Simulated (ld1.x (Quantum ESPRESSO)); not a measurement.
**A TM potential for Zn, from input to tests**

Task: generate the file, and judge it by its errors in other configurations, its logarithmic derivatives, its ghosts and its cutoff.

Program: ld1.x (Quantum ESPRESSO) 7.5. Reference atom: LDA (PW92), scalar-relativistic, spherical and spin-unpolarised. All values are calculated.

**1. The design**

Typed settings, in words:

- element: zinc (Zn, Z = 30)
- type: norm-conserving Troullier–Martins (Kleinman–Bylander form)
- frozen core: [Ar]
- valence charge: 12
- reference configuration: 3d10 4s2 4p0
- partial waves: 4s (bound): rc 1.75 bohr; 4p (bound, empty): rc 3.40 bohr; 3d (bound): rc 0.80 bohr
- local potential: the d channel
- core correction: Bessel-smoothed model core, default radius (core density twice the valence density)

The outer shells as boxes (Hund's rule for the drawing; the calculation is spin-unpolarised):

```
[Ar] core
3d [↑↓][↑↓][↑↓][↑↓][↑↓]
4s [↑↓]
4p [  ][  ][  ]
```

The nodes and maxima of the atom's own shells, from an earlier all-electron run, set the scale for the radii.

All-electron outer shells of the reference configuration (LDA (PW92), scalar-relativistic, ld1.x):

| shell | level (eV) | outermost node (bohr) | outermost maximum (bohr) |
| --- | --- | --- | --- |
| 3s | -128.63 | 0.28 | 0.59 |
| 3p | -83.26 | 0.25 | 0.59 |
| 3d | -10.42 | – | 0.56 |
| 4s | -6.22 | 0.85 | 2.09 |
| 4p | -1.23 | 0.92 | 3.04 |

**2. Generating the potential**

File Zn.in:

```
 &input
   title='Zn', zed=30., rel=1, dft='PW', iswitch=3,
   config='[Ar] 3d10 4s2 4p0',
   nld=3, rlderiv=3.70, eminld=-3.0, emaxld=5.0, deld=0.02
 /
 &inputp
   pseudotype=2, tm=.true., lloc=2,
   nlcc=.true., new_core_ps=.true.,
   file_pseudopw='Zn.UPF', file_wfcaegen='ae.wfc', file_wfcncgen='nc.wfc', file_beta='beta', file_chi='chi'
 /
3
4S  1  0   2.00   0.00  1.75  1.75  0.0
4P  2  1   0.00   0.00  3.40  3.40  0.0
3D  3  2  10.00   0.00  0.80  0.80  0.0
 &test
   configts(1)='3d10 4s2 4p0'
 /
```

Command:

```sh
ld1.x < Zn.in > Zn.out
```

The output, Zn.out (without the banner and most projector matrices):

```text
     Program LD1 v.7.5
     --------------------------- All-electron run ----------------------------

     Zn
     scalar relativistic calculation

     atomic number is 30.00
     dft =PW   lsd =0 sic =0 latt =0  beta=0.20 tr2=1.0E-14
     Exchange-correlation= PW
                           (   1   4   0   0   0   0   0)
     mesh =1201 r(mesh) =  99.36527 a.u. xmin = -7.00 dx = 0.01250
     1 Ry =  13.60569312 eV, c = 137.03599908

     n l     nl                  e(Ry)          e(Ha)          e(eV)
     1 0     1S 1( 2.00)      -698.7668      -349.3834     -9507.2061
     2 0     2S 1( 2.00)       -84.9771       -42.4885     -1156.1722
     2 1     2P 1( 6.00)       -73.7524       -36.8762     -1003.4524
     3 0     3S 1( 2.00)        -9.4539        -4.7270      -128.6270
     3 1     3P 1( 6.00)        -6.1197        -3.0599       -83.2634
     3 2     3D 1(10.00)        -0.7662        -0.3831       -10.4246
     4 0     4S 1( 2.00)        -0.4571        -0.2286        -6.2195
     4 1     4P 1( 0.00)        -0.0904        -0.0452        -1.2296

     final scf error:  5.8E-15 reached in  34 iterations

     Etot =   -3586.640087 Ry,   -1793.320044 Ha,  -48798.724372 eV

     Ekin =    3642.273398 Ry,    1821.136699 Ha,   49555.654122 eV
     Encl =   -8648.411760 Ry,   -4324.205880 Ha, -117667.636403 eV
     Eh   =    1557.030336 Ry,     778.515168 Ha,   21184.476938 eV
     Exc  =    -137.532062 Ry,     -68.766031 Ha,   -1871.219029 eV

     normalization and overlap integrals

     s(1S/1S) =  1.000000  <r> =   0.0504  <r2> =    0.0034  r(max) =   0.0329
     s(2S/2S) =  1.000000  <r> =   0.2266  <r2> =    0.0606  r(max) =   0.1894
     s(2P/2P) =  1.000000  <r> =   0.1985  <r2> =    0.0483  r(max) =   0.1513
     s(3S/3S) =  1.000000  <r> =   0.6823  <r2> =    0.5385  r(max) =   0.5908
     s(3P/3P) =  1.000000  <r> =   0.7141  <r2> =    0.6034  r(max) =   0.5908
     s(3D/3D) =  1.000000  <r> =   0.9119  <r2> =    1.1331  r(max) =   0.5620
     s(4S/4S) =  1.000000  <r> =   2.6304  <r2> =    8.1232  r(max) =   2.0882
     s(4P/4P) =  1.000000  <r> =   4.1512  <r2> =   21.1518  r(max) =   3.0383

     ------------------------ End of All-electron run ------------------------

     --------------------- Generating NC pseudopotential ---------------------

      Generating local pot.: lloc=2, matching radius rcloc =   0.8000

      Computing core charge for nlcc:

       r > 0.33 : true rho core
      Core charge pseudized with two Bessel functions
      Integrated core pseudo-charge :  14.17

      Wfc   4S  rcut= 1.731  Using Troullier-Martins method

      Wfc   4P  rcut= 3.400  Using Troullier-Martins method

     ------------------- End of pseudopotential generation -------------------

     [... the all-electron block is printed once more ...]


     Computing logarithmic derivative in   3.68796
     Computing logarithmic derivative in   3.68796
     Computing the partial wave expansion
     R is outside the sphere for l=    0 j= 0.00
     R is outside the sphere for l=    1 j= 0.00
       no projector for channel:   2

     ---------------------- Testing the pseudopotential ----------------------

     Zn
     scalar relativistic calculation

     atomic number is 30.00   valence charge is 12.00
     dft =PW   lsd =0 sic =0 latt =0  beta=0.20 tr2=1.0E-14
     mesh =1201 r(mesh) =  99.36527 xmin = -7.00 dx = 0.01250

     n l     nl             e AE (Ry)        e PS (Ry)    De AE-PS (Ry)
     3 2     3D   1(10.00)       -0.76619       -0.76616       -0.00003
     1 0     4S   1( 2.00)       -0.45713       -0.45713        0.00000
     2 1     4P   1( 0.00)       -0.09037       -0.09037       -0.00000

     eps = 4.1E-15  iter = 14

     Etot =   -3586.640087 Ry,   -1793.320044 Ha,  -48798.724372 eV
     Etotps =  -179.447315 Ry,     -89.723658 Ha,   -2441.505104 eV

     Ekin =     204.827098 Ry,     102.413549 Ha,    2786.814636 eV
     Encl =    -428.805819 Ry,    -214.402909 Ha,   -5834.200382 eV
     Ehrt =     122.150022 Ry,      61.075011 Ha,    1661.935709 eV
     Ecxc =     -78.697398 Ry,     -39.348699 Ha,   -1070.732641 eV
     (Ecc =     -51.508153 Ry,     -25.754076 Ha,    -700.804119 eV)
     Epseu=       1.078782 Ry,       0.539391 Ha,      14.677574 eV

     ---------------------- End of pseudopotential test ----------------------
```

Run time: 1.5 s. Hardware: 1 thread of Neoverse-V2, shared host. This counts the later configuration tests of the new file too.

Partial waves on a coarse radial grid (AE all-electron, PS pseudo):

```csv
r (bohr),3d AE,3d PS
0.170,0.3434,0.2039
0.340,0.8378,0.8307
0.510,1.0258,1.0665
0.680,1.0047,1.0065
0.850,0.9021,0.9021
1.020,0.7813,0.7813
1.190,0.6664,0.6664
1.360,0.5648,0.5648
1.530,0.4777,0.4777
1.700,0.4040,0.4040
1.870,0.3420,0.3420
2.040,0.2898,0.2898
2.210,0.2460,0.2460
2.380,0.2091,0.2091
2.550,0.1779,0.1779
2.720,0.1516,0.1516
2.890,0.1292,0.1292
3.060,0.1103,0.1103
3.230,0.0942,0.0942
3.400,0.0805,0.0805
3.570,0.0689,0.0689
3.740,0.0589,0.0589
3.910,0.0504,0.0504
4.080,0.0432,0.0432
4.250,0.0369,0.0369
4.420,0.0316,0.0316
```

(Part 1 of 2 ends here.)
